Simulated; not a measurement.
# TiBr3: what a guessed cell relaxes into

The task: take a trial cell of TiBr3 to zero force and stress.

Program: an electronic-structure code. Level of theory: DFT PBE, scalar-relativistic, plane waves, PAW. These are calculated values, not measurements.

## (1) Starting point

The structure is orthorhombic, space group Cmmm (No. 65). Conventional cell: a = 5.782 Å, b = 6.602 Å, c = 6.141 Å, α = 90.00°, β = 90.00°, γ = 90.00°. Around Ti (site symmetry mmm) lie 4 Br at 2.89 to 3.30 Å. Br (site symmetry m2m) has 1 Br at 2.31 Å as nearest neighbours. Br (site symmetry mmm) is surrounded by 4 Ti at 2.89 to 3.30 Å.

As a file:

```cif
data_structure
_symmetry_space_group_name_H-M 'P 1'
_symmetry_Int_Tables_number 1
_cell_length_a 4.3879
_cell_length_b 4.3879
_cell_length_c 6.1414
_cell_angle_alpha 90.000
_cell_angle_beta 90.000
_cell_angle_gamma 97.573
_cell_volume 117.22
loop_
_atom_site_label
_atom_site_type_symbol
_atom_site_fract_x
_atom_site_fract_y
_atom_site_fract_z
_atom_site_occupancy
Ti1 Ti 0.00000 0.00000 0.50000 1
Br1 Br 0.32512 0.67488 0.00000 1
Br2 Br 0.67488 0.32512 0.00000 1
Br3 Br 0.50000 0.50000 0.50000 1
```

Recipe of the guess: random cell by space group and Wyckoff sites (Cmmm, No. 65). The dimensions are guesses.

## (2) The guess as it stands, on a coarse mesh

input.yaml

```yaml
crystal:
  lattice:
    - [2.89107291, -3.3008523, 0.0]
    - [2.89107291, 3.3008523, 0.0]
    - [0.0, 0.0, 6.14144381]
  atoms:
    - { symbol: Ti, position: [0.0, 0.0, 0.5], spin: 1.0 }
    - { symbol: Br, position: [0.32512403, 0.67487597, 0.0] }
    - { symbol: Br, position: [0.67487597, 0.32512403, 0.0] }
    - { symbol: Br, position: [0.5, 0.5, 0.5] }
basis:
  ecutwfc: 420
kpoints:
  mp_grid: { grid: [4, 4, 4] }
hamiltonian:
  xc: pbe
scf:
  occupations: { method: gaussian, width: 0.1 }
  lower_state_search: "off"
output:
  forces: true
  stress: true
  eigenvalues: true
  populations: true
magnetization:
  spin_polarized: true
```

Started as:

```sh
dft run input.yaml --threads 1 --pin off --max-ram 2560MiB --backend cpu --events-out ev --progress --plain --runs-dir out
```

What it wrote (excerpt; [...] marks lines left out):

```text
[...]
SCF converged after 23 iterations
Magnetization: 2.3742 μB (17.6871 up, 15.3129 down)
Absolute magnetization: 2.4808 μB (∫|ρ↑−ρ↓|, with the PAW one-centre terms)
Spin contamination: 0.0599 ħ² per cell (⟨S²⟩ above its minimum at these occupations)
Per-site moments (μB) at R_I (Å): [(1.9522278574634981, 1.192567575375), (-0.00442308868106138, 0.9524455838522313), (-0.004423088681061382, 0.9524455838522313), (-0.030181541077560315, 1.192567575375)]
Free energy (F): -10847.315956 eV
[...]
E sigma→0 (E₀):  -10847.297591 eV
Entropy (-TS):   -0.036730 eV (-9.183 meV/atom)
Fermi energy:    5.574529 eV
[...]
--- Forces (eV/Å), atoms counted from 1 ---
  atom   1  Ti     0.00000000     0.00000000     0.00000000
  atom   2  Br    -0.00000000     3.20712760     0.00000000
  atom   3  Br     0.00000000    -3.20712760    -0.00000000
  atom   4  Br     0.00000000     0.00000000    -0.00000000
[...]
--- Stress (GPa, compression-positive) ---
       -0.317970       0.000000       0.000000
        0.000000       4.980265      -0.000000
        0.000000      -0.000000       5.388134
  P = ⅓ Tr σ = 3.3501 GPa (33.501 kbar)
--- Band table (eV; the first three rows and the last of 42) ---
[... band rows left out ...]
[...]
--- Löwdin populations: 4 sites ---
  site symbol       q [e]    m [muB]
     0     Ti     11.1674     2.4084
     1     Br      7.1102    -0.0093
     2     Br      7.1102    -0.0093
     3     Br      7.4068    -0.0430
  spilling = 0.006223 (of n_electrons = 33.000000)
```

Run time: 15 s. Hardware: 1 thread of Arm Neoverse V2, shared host; peak memory 0.42 GiB.

Site by site:

```
atom  moment in the atom's sphere (μB)  Löwdin electrons
 Ti1                              1.95             11.17
 Br2                              0.00              7.11
 Br3                              0.00              7.11
 Br4                             -0.03              7.41
```

The Löwdin counts miss 0.21 of the 33 electrons, which the atomic orbitals do not span, so they are no charges.

Read-out: pressure 3.4 GPa, largest force 3.21 eV/Å, gap on this mesh none (metal). A guess like this is first relaxed loosely on the coarse mesh.

(Continued in part 2 of 4.)
